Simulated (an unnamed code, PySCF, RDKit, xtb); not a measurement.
# CH2Cl3In: from the formula to a structure, part 2 of 2

Only the formula CH2Cl3In is given. Aim: find the structure of lowest free energy at 298.15 K, then its properties.

xtb, the unnamed code and PySCF; isolated molecules. Earlier steps stand in the parts before.

## Step 11: c448a at MP2/def2-TZVPP

File input.yaml:

```yaml
crystal:
  periodic: [false, false, false]
  atoms:
    - {symbol: C, position_ang: [-2.854661, -0.312813, -0.919363]}
    - {symbol: Cl, position_ang: [-1.994897, -0.169012, 0.655681]}
    - {symbol: Cl, position_ang: [0.191547, -1.008101, -3.356857]}
    - {symbol: Cl, position_ang: [-1.179596, 2.652665, -2.945336]}
    - {symbol: In, position_ang: [-1.415091, 0.389957, -2.374211]}
    - {symbol: H, position_ang: [-3.752371, 0.317962, -0.890266]}
    - {symbol: H, position_ang: [-3.122834, -1.364858, -1.080267]}
basis:
  gaussian:
    orbitals: def2-TZVPP
magnetization:
  spin_polarized: false
  initial_magnetization: 0
correlation:
  method: mp2
  frozen_orbitals: {In: 4, C: 1, H: 0, Cl: 5}
```

The run is started by

```
$ dft run input.yaml --threads 2 --pin off --max-ram 4350MiB --events-out events.jsonl --progress --plain --runs-dir runs
```

Standard output:

```text
Warning: RAYON_NUM_THREADS=2 ignored (pool sized by the plan → 2); use --threads N
Functional definition: HF
  name "HF"
  exchange = exact_x
  correlation = 0
1572 factors; integrals over basis functions are off by at most 1.2e-3 eV
mean field evaluation 1: about -43724.0917 eV, gradient 2.4e1 eV
mean field evaluation 2: about -43724.1961 eV, gradient 2.4e1 eV
mean field evaluation 4: about -43725.9843 eV, gradient 2.6e0 eV
mean field evaluation 8: about -43726.0158 eV, gradient 1.8e-1 eV
mean field -43726.01596447 eV, -1606.9014481362 hartree, gradient 6.1e-6 eV, S^2 0.000000; 0 other end points of the search recorded, 0 dependent functions left out
20 core orbitals not correlated: weight in the atoms' cores, before any rotation towards them, 1.000 or more for the frozen orbitals, at most 0.000 for the correlated occupied ones
reference -43726.01596447 eV, -1606.9014481362 hartree; 20, 20 occupied and 195, 195 virtual orbitals, 1572 factors
second order -27.51785525 eV of doubles, -0.00000000 eV of singles
Total energy: -43753.53381972 eV, -1607.9127106643 hartree
```

It took 3.9 s on 2 threads of Intel Xeon 6975P-C (Granite Rapids), shared host; peak memory 0.61 GiB.

## Step 12: c745ar at CCSD(T)/def2-SVP

File input.yaml:

```yaml
crystal:
  periodic: [false, false, false]
  atoms:
    - symbol: C
      position_ang: [-1.799362, 0.021782, -2.564405]
    - symbol: Cl
      position_ang: [-2.088000, 1.775410, 0.726425]
    - symbol: Cl
      position_ang: [-0.271153, -0.919255, -2.195953]
    - symbol: Cl
      position_ang: [-1.453804, 1.650649, -3.160071]
    - symbol: In
      position_ang: [-2.685308, -0.097286, -0.570550]
    - symbol: H
      position_ang: [-3.563637, -1.348105, 0.196338]
    - symbol: H
      position_ang: [-2.298855, -0.533346, -3.368314]
basis:
  gaussian:
    orbitals: def2-SVP
correlation:
  method: ccsd_t
  frozen_orbitals: {In: 4, C: 1, H: 0, Cl: 5}
```

The run is started by

```
$ dft run input.yaml --threads 2 --pin off --max-ram 4350MiB --events-out events.jsonl --progress --plain --runs-dir runs
```

Standard output, cut to the lines that bear on the results:

```text
Warning: RAYON_NUM_THREADS=2 ignored (pool sized by the plan → 2); use --threads N
[... 2 set-up lines as earlier in the session ...]
[...]
1066 factors; integrals over basis functions are off by at most 1.0e-3 eV
[...]
mean field -43709.39603882 eV, -1606.2906771339 hartree, gradient 3.9e-6 eV, S^2 0.000000; 0 other end points of the search recorded, 0 dependent functions left out
20 core orbitals not correlated: weight in the atoms' cores, before any rotation towards them, 1.000 or more for the frozen orbitals, at most 0.000 for the correlated occupied ones
reference -43709.39603882 eV, -1606.2906771339 hartree; 20, 20 occupied and 64, 64 virtual orbitals, 1066 factors
second order -16.94646255 eV of doubles, -0.00000000 eV of singles
cycle   1  -17.80761161 eV  change   -8.6e-1 eV  update   9.7e-2
[...]
cycle   9  -18.34071825 eV  change   -1.1e-5 eV  update   3.0e-5
perturbative correction -0.51489944 eV, -0.0189222053 hartree
Total energy: -43728.25165651 eV, -1606.9836083033 hartree
```

It took 5.1 s on 2 threads of Intel Xeon 6975P-C (Granite Rapids), shared host.

## Step 13: Putting it together

Energies in kcal/mol from c448a; G adds the thermal terms to the CCSD(T)/def2-SVP + MP2/def2-TZVPP - MP2/def2-SVP energy. The columns left of the relaxed level are at the tight-binding geometries, except for labels with r, relaxed at the screening level.

| label | SMILES | spin | r2SCAN-D4/def2-SVP | r2SCAN-D4/def2-SVP, relaxed | HF/def2-SVP | MP2/def2-SVP | CCSD(T)/def2-SVP + MP2/def2-TZVPP - MP2/def2-SVP | G | share at equilibrium | T1 |
| --- | --- | --- | --- | --- | --- | --- | --- | --- | --- | --- |
| c448a | Cl[CH2][In]([Cl])[Cl] | singlet | 0.0 | 0.0 | 0.0 | 0.0 | 0.0 | 0.0 | 100.0 % | 0.010 |
| c745ar | [Cl][InH][CH](Cl)Cl | singlet | 42.6 | 45.1 | 53.0 | 48.0 | 44.8 | 42.2 | < 0.1 % | 0.011 |

Lowest found: c448a, `Cl[CH2][In]([Cl])[Cl]`, a singlet of point group Cs. Bond lengths: C1–Cl2 1.800 Å, C1–In5 2.164 Å, Cl3–In5 2.346 Å, Cl4–In5 2.346 Å, C1–H6 1.098 Å, C1–H7 1.098 Å. Angles: Cl2–C1–In5 104.2°, C1–In5–Cl3 122.9°, C1–In5–Cl4 122.9°, Cl3–In5–Cl4 113.8°, Cl2–C1–H6 108.8°, Cl2–C1–H7 108.8°, In5–C1–H6 112.0°, In5–C1–H7 112.0°, H6–C1–H7 110.8°.

```xyz
7

C    -2.8547   -0.3128   -0.9194
Cl   -1.9949   -0.1690    0.6557
Cl    0.1915   -1.0081   -3.3569
Cl   -1.1796    2.6527   -2.9453
In   -1.4151    0.3900   -2.3742
H    -3.7524    0.3180   -0.8903
H    -3.1228   -1.3649   -1.0803
```

## Step 14: Density, orbitals and dipole (PBE0/def2-TZVPD)

File input.yaml:

```yaml
crystal:
  periodic: [false, false, false]
  atoms:
    - {symbol: C, position_ang: [-2.854661, -0.312813, -0.919363]}
    - {symbol: Cl, position_ang: [-1.994897, -0.169012, 0.655681]}
    - {symbol: Cl, position_ang: [0.191547, -1.008101, -3.356857]}
    - {symbol: Cl, position_ang: [-1.179596, 2.652665, -2.945336]}
    - {symbol: In, position_ang: [-1.415091, 0.389957, -2.374211]}
    - {symbol: H, position_ang: [-3.752371, 0.317962, -0.890266]}
    - {symbol: H, position_ang: [-3.122834, -1.364858, -1.080267]}
basis:
  gaussian:
    orbitals: def2-TZVPD
hamiltonian:
  xc: pbe0
output: {forces: true, orbitals: {seedname: orbitals}}
```

The run is started by

```
$ dft run input.yaml --threads 2 --pin off --max-ram 4350MiB --events-out events.jsonl --progress --plain --runs-dir runs
```

Standard output, cut to the lines that bear on the results:

```text
Warning: RAYON_NUM_THREADS=2 ignored (pool sized by the plan → 2); use --threads N
Functional definition: PBE0
  name "PBE0"
[...]
1713 factors; their error is unknown
[...]
mean field -43802.23632449 eV, -1609.7024947029 hartree, gradient 1.1e-5 eV, S^2 0.000000; 0 other end points of the search recorded, 0 dependent functions left out
[...]
reference -43802.23638663 eV, -1609.7024969865 hartree; 40, 40 occupied and 209, 209 virtual orbitals, 1713 factors
Total energy: -43802.23638663 eV, -1609.7024969865 hartree
Atom 0 at    -2.854661    -0.312813    -0.919363 Å, force    -0.045923    -0.023878     0.058737 eV/Å
Atom 1 at    -1.994897    -0.169012     0.655681 Å, force    -0.237509    -0.056771    -0.283929 eV/Å
Atom 2 at     0.191547    -1.008101    -3.356857 Å, force    -0.275171     0.231181     0.147409 eV/Å
Atom 3 at    -1.179596     2.652665    -2.945336 Å, force    -0.047214    -0.377390     0.079025 eV/Å
Atom 4 at    -1.415091     0.389957    -2.374211 Å, force     0.186407     0.083493    -0.120932 eV/Å
Atom 5 at    -3.752371     0.317962    -0.890266 Å, force     0.309102    -0.193908     0.029810 eV/Å
Atom 6 at    -3.122834    -1.364858    -1.080267 Å, force     0.110309     0.337273     0.089880 eV/Å
Dipole moment:    -0.639439    -0.255414     0.143011 e Å
```

Run time: 7.2 s. Hardware: 2 threads of Intel Xeon 6975P-C (Granite Rapids), shared host; peak memory 0.93 GiB.

## Step 15: Frequencies after a tight-binding relaxation (GFN2-xTB)

File start.xyz:

```xyz
7
c448a
C     -2.854661    -0.312813    -0.919363
Cl    -1.994897    -0.169012     0.655681
Cl     0.191547    -1.008101    -3.356857
Cl    -1.179596     2.652665    -2.945336
In    -1.415091     0.389957    -2.374211
H     -3.752371     0.317962    -0.890266
H     -3.122834    -1.364858    -1.080267
```

The run is started by

```
$ xtb start.xyz --gfn 2 --ohess tight
```

Standard output, cut to the lines that bear on the results:

```text
* xtb version 6.7.1
[...]
          :  # basis functions                  46          :
[...]
          :  # electrons                        30          :
[...]
          :  Hamiltonian                  GFN2-xTB          :
[...]
          :  net charge                          0          :
          :  unpaired electrons                  0          :
[...]
   *** convergence criteria satisfied after 15 iterations ***
[...]
   *** GEOMETRY OPTIMIZATION CONVERGED AFTER 9 ITERATIONS ***
[...]
   *** convergence criteria satisfied after 3 iterations ***
[...]
         ::                     SUMMARY                     ::
         :::::::::::::::::::::::::::::::::::::::::::::::::::::
         :: total energy             -18.115516209062 Eh    ::
         :: gradient norm              0.000043702242 Eh/a0 ::
         :: HOMO-LUMO gap              2.623327655172 eV    ::
         ::.................................................::
         :: SCC energy               -18.162203865834 Eh    ::
         :: -> isotropic ES            0.018542407587 Eh    ::
         :: -> anisotropic ES          0.000150523515 Eh    ::
         :: -> anisotropic XC          0.002244128229 Eh    ::
         :: -> dispersion             -0.005735386800 Eh    ::
         :: repulsion energy           0.046687656772 Eh    ::
         :: add. restraining           0.000000000000 Eh    ::
         :: total charge               0.000000000000 e     ::
         :::::::::::::::::::::::::::::::::::::::::::::::::::::
[...]
        15        2.0000           -0.4167403             -11.3401 (HOMO)
        16                         -0.3203348              -8.7168 (LUMO)
[...]
     #   Z          covCN         q      C6AA      α(0)
     1   6 C        3.576    -0.033    21.936     6.806
     2  17 Cl       1.246    -0.102   102.351    15.478
     3  17 Cl       0.787    -0.141   103.412    15.556
     4  17 Cl       0.787    -0.141   103.413    15.556
     5  49 In       2.769     0.211   273.593    31.229
     6   1 H        0.925     0.103     1.761     2.075
     7   1 H        0.925     0.103     1.761     2.075
[...]
          | TOTAL ENERGY              -18.115516209096 Eh   |
          | TOTAL ENTHALPY            -18.078946479123 Eh   |
          | TOTAL FREE ENERGY         -18.124728330958 Eh   |
          | GRADIENT NORM               0.000044517334 Eh/α |
[...]
```

## Step 16: Electronic excitations (TD-B3LYP/def2-SVPD)

An in-house driver calls PySCF's response routines at TD-B3LYP/def2-SVPD; it has no typed input.

Standard output:

```text
coarse grid: 37160 points
cycle   1  E = -1608.4481538078  dE = -1.994e+01  |g| = 2.269e+00  |ddm| = 1.461e+01
cycle   2  E = -1584.3194854627  dE =  2.413e+01  |g| = 1.056e+01  |ddm| = 1.660e+01
cycle   3  E = -1609.5766923733  dE = -2.526e+01  |g| = 8.785e-01  |ddm| = 1.393e+01
cycle   4  E = -1609.7411211719  dE = -1.644e-01  |g| = 4.564e-01  |ddm| = 1.552e+00
cycle   5  E = -1609.7957539304  dE = -5.463e-02  |g| = 1.571e-01  |ddm| = 7.549e-01
cycle   6  E = -1609.8022052867  dE = -6.451e-03  |g| = 4.920e-02  |ddm| = 2.439e-01
cycle   7  E = -1609.8028804838  dE = -6.752e-04  |g| = 1.130e-02  |ddm| = 7.363e-02
cycle   8  E = -1609.8029131561  dE = -3.267e-05  |g| = 2.312e-03  |ddm| = 1.806e-02
cycle   9  E = -1609.8029149478  dE = -1.792e-06  |g| = 5.159e-04  |ddm| = 5.214e-03
final grid: 71240 points
cycle  10  E = -1609.8029173141  dE = -1.621e-08  |g| = 5.450e-04  |ddm| = 2.475e-03
cycle  11  E = -1609.8029172952  dE =  1.884e-08  |g| = 5.988e-04  |ddm| = 1.851e-03
cycle  12  E = -1609.8029174024  dE = -1.072e-07  |g| = 2.944e-05  |ddm| = 9.862e-04
cycle  13  E = -1609.8029174026  dE = -2.419e-10  |g| = 7.691e-06  |ddm| = 5.197e-05
converged SCF energy = -1609.8029174026

Static polarisability (au): isotropic 93.596, principal 73.337 97.161 110.290

Singlet excitations
state   eV       nm        f      main configurations
  1   4.8391    256.2   0.16991   H->L 0.92
  2   4.9871    248.6   0.01676   H-1->L 0.92
  3   5.0710    244.5   0.00437   H->L+1 0.98
  4   5.0785    244.1   0.00369   H-2->L 0.92
  5   5.3085    233.6   0.00350   H-3->L 0.95
  6   5.4446    227.7   0.00042   H-4->L 0.99
  7   5.5039    225.3   0.04189   H-5->L 0.94
  8   5.5995    221.4   0.00137   H-1->L+1 0.98

Triplet excitations (Tamm-Dancoff, eV): 3.9414 4.6616 4.7477
```

The roots found:

| excited state | energy (eV) | strength |
| --- | --- | --- |
| 1 | 4.839 | 0.1699 |
| 2 | 4.987 | 0.0168 |
| 3 | 5.071 | 0.0044 |
| 4 | 5.079 | 0.0037 |
| 5 | 5.309 | 0.0035 |
| 6 | 5.445 | 0.0004 |
| 7 | 5.504 | 0.0419 |
| 8 | 5.599 | 0.0014 |

## Step 17: The cation at the same geometry (PBE0/def2-TZVPD)

input.yaml: that of step 14 with these lines changed.

```diff
@@ -13,4 +13,7 @@
     orbitals: def2-TZVPD
+magnetization:
+  spin_polarized: true
+  initial_magnetization: 1
 hamiltonian:
-  xc: pbe0
-output: {forces: true, orbitals: {seedname: orbitals}}
+  xc: {name: PBE0}
+total_charge: 1
```

The run is started by

```
$ dft run input.yaml --threads 2 --pin off --max-ram 4350MiB --events-out events.jsonl --progress --plain --runs-dir runs
```

Standard output:

```text
Warning: RAYON_NUM_THREADS=2 ignored (pool sized by the plan → 2); use --threads N
[... 2 set-up lines as earlier in the session ...]
  parameter a = 0.25
  parameter kappa = 0.804
  parameter beta = 0.06672455060314922
  exchange = (1 - a)*pbe_x(kappa = kappa, mu = beta*pi^2/3) + a*exact_x
  correlation = pbe_c(beta = beta)
1713 factors; their error is unknown
mean field evaluation 1: about -43784.4551 eV, gradient 4.0e1 eV
mean field evaluation 2: about -43777.1351 eV, gradient 5.4e1 eV
mean field evaluation 4: about -43791.8521 eV, gradient 5.3e0 eV
mean field evaluation 8: about -43792.0380 eV, gradient 1.5e-1 eV
mean field evaluation 16: about -43792.1542 eV, gradient 1.6e-3 eV
mean field evaluation 32: about -43792.1081 eV, gradient 2.5e0 eV
mean field -43792.15422759 eV, -1609.3319844757 hartree, gradient 2.7e-5 eV, S^2 0.761071; 8 other end points of the search recorded, 0 dependent functions left out
reference -43792.15428195 eV, -1609.3319864733 hartree; 40, 39 occupied and 209, 210 virtual orbitals, 1713 factors
Total energy: -43792.15428195 eV, -1609.3319864733 hartree
```

It took 28 s on 2 threads of Intel Xeon 6975P-C (Granite Rapids), shared host; peak memory 1.2 GiB.

Difference from the parent: 10.08 eV.

## Step 18: The anion at the same geometry (PBE0/def2-TZVPD)

input.yaml: that of step 17 with these lines changed.

```diff
@@ -13,2 +13,3 @@
     orbitals: def2-TZVPD
+total_charge: -1
 magnetization:
@@ -18,2 +19,3 @@
   xc: {name: PBE0}
-total_charge: 1
+scf:
+  lower_state_search: "off"
```

The run is started by

```
$ dft run input.yaml --threads 2 --pin off --max-ram 4350MiB --events-out events.jsonl --progress --plain --runs-dir runs
```

Standard output, cut to the lines that bear on the results:

```text
Warning: RAYON_NUM_THREADS=2 ignored (pool sized by the plan → 2); use --threads N
[... 2 set-up lines as earlier in the session ...]
[...]
1713 factors; their error is unknown
[...]
mean field -43803.14692708 eV, -1609.7359587307 hartree, gradient 8.9e-6 eV, S^2 0.753715; 0 other end points of the search recorded, 0 dependent functions left out
reference -43803.14697408 eV, -1609.7359604579 hartree; 41, 40 occupied and 208, 209 virtual orbitals, 1713 factors
Total energy: -43803.14697408 eV, -1609.7359604579 hartree
Checks for a lower state left out: stability, starts, cluster_reference, orbital_swaps, neighbouring_geometries, increment
```

Wall time 7.8 s (2 threads of Intel Xeon 6975P-C (Granite Rapids), shared host); peak memory 1 GiB.

Parent less the species with the added electron: 0.91 eV.

## Step 19: The triplet at the same geometry (PBE0/def2-TZVPD)

File input.yaml:

```yaml
basis:
  gaussian: {orbitals: def2-TZVPD}
crystal:
  periodic: [false, false, false]
  atoms:
    - symbol: C
      position_ang: [-2.854661, -0.312813, -0.919363]
    - symbol: Cl
      position_ang: [-1.994897, -0.169012, 0.655681]
    - symbol: Cl
      position_ang: [0.191547, -1.008101, -3.356857]
    - symbol: Cl
      position_ang: [-1.179596, 2.652665, -2.945336]
    - symbol: In
      position_ang: [-1.415091, 0.389957, -2.374211]
    - symbol: H
      position_ang: [-3.752371, 0.317962, -0.890266]
    - symbol: H
      position_ang: [-3.122834, -1.364858, -1.080267]
magnetization: {spin_polarized: true, initial_magnetization: 2}
hamiltonian: {xc: pbe0}
```

The run is started by

```
$ dft run input.yaml --threads 2 --pin off --max-ram 4350MiB --events-out events.jsonl --progress --plain --runs-dir runs
```

Standard output, cut to the lines that bear on the results:

```text
Warning: RAYON_NUM_THREADS=2 ignored (pool sized by the plan → 2); use --threads N
[... 7 set-up lines as earlier in the session ...]
1713 factors; their error is unknown
mean field evaluation 1: about -43791.6646 eV, gradient 3.4e1 eV
mean field evaluation 2: about -43783.8954 eV, gradient 5.1e1 eV
mean field evaluation 4: about -43797.7757 eV, gradient 5.1e0 eV
mean field evaluation 8: about -43797.9651 eV, gradient 1.5e-1 eV
mean field evaluation 16: about -43798.0851 eV, gradient 2.3e-3 eV
mean field evaluation 32: about -43797.5220 eV, gradient 6.2e0 eV
mean field -43798.08506544 eV, -1609.5499387466 hartree, gradient 2.3e-5 eV, S^2 2.008457; 6 other end points of the search recorded, 0 dependent functions left out
reference -43798.08513540 eV, -1609.5499413175 hartree; 41, 39 occupied and 208, 210 virtual orbitals, 1713 factors
Total energy: -43798.08513540 eV, -1609.5499413175 hartree
```

Run time: 22 s. Hardware: 2 threads of Intel Xeon 6975P-C (Granite Rapids), shared host; peak memory 1.2 GiB.

It lies 4.15 eV above the singlet.

## Step 20: What came out

What follows sums up all 2 parts.

```
                                                     quantity                                                                               value
                                       lowest structure found                                                  Cl[CH2][In]([Cl])[Cl], singlet, Cs
                                                next finalist                             [Cl][InH][CH](Cl)Cl, singlet, 42.2 kcal/mol higher in G
                    share at equilibrium, among the finalists                                                                             100.0 %
                                                       funnel  16 starts, 12 minima at GFN2-xTB, 7 screening runs, 1 rescued, 3 relaxed, 2 ranked
harmonic wavenumbers, lowest and highest (r2SCAN-D4/def2-SVP)                                                                    24 and 3200 cm⁻¹
                          rotational constants, same geometry                                                      0.05367, 0.03306, 0.02257 cm⁻¹
                              dipole moment (PBE0/def2-TZVPD)                                                                              3.38 D
                                HOMO energy (PBE0/def2-TZVPD)                                                                            -8.27 eV
                                LUMO energy (PBE0/def2-TZVPD)                                                                            -2.41 eV
                              HOMO–LUMO gap (PBE0/def2-TZVPD)                                                                             5.86 eV
                       lowest excitation (TD-B3LYP/def2-SVPD)                                                                 4.84 eV (f = 0.170)
          lowest triplet excitation, same level, Tamm-Dancoff                                                                             3.94 eV
                                   vertical ionisation energy                                                                            10.08 eV
                                   vertical electron affinity                                                                             0.91 eV
                                vertical triplet less singlet                                                                            +4.15 eV
```

`Cl[CH2][In]([Cl])[Cl]` comes out lowest. Among the finalists first place is clear (42.2 kcal/mol); structures outside the list aren't covered. r2SCAN-D4/def2-SVP, r2SCAN-D4/def2-SVP, relaxed, HF/def2-SVP and MP2/def2-SVP already put its bonding pattern lowest among the structures in one piece. Spin-orbit coupling, which matters for elements this heavy, is left out. One minimum inside the window was never screened. The search is not exhaustive (a finite list of starts, one conformer a finalist), so a lower isomer can't be ruled out. Patterns outside the rules of the enumeration were met only by chance. The lowest isomer need not be the one that is made and kept in a bottle, which depends on barriers.
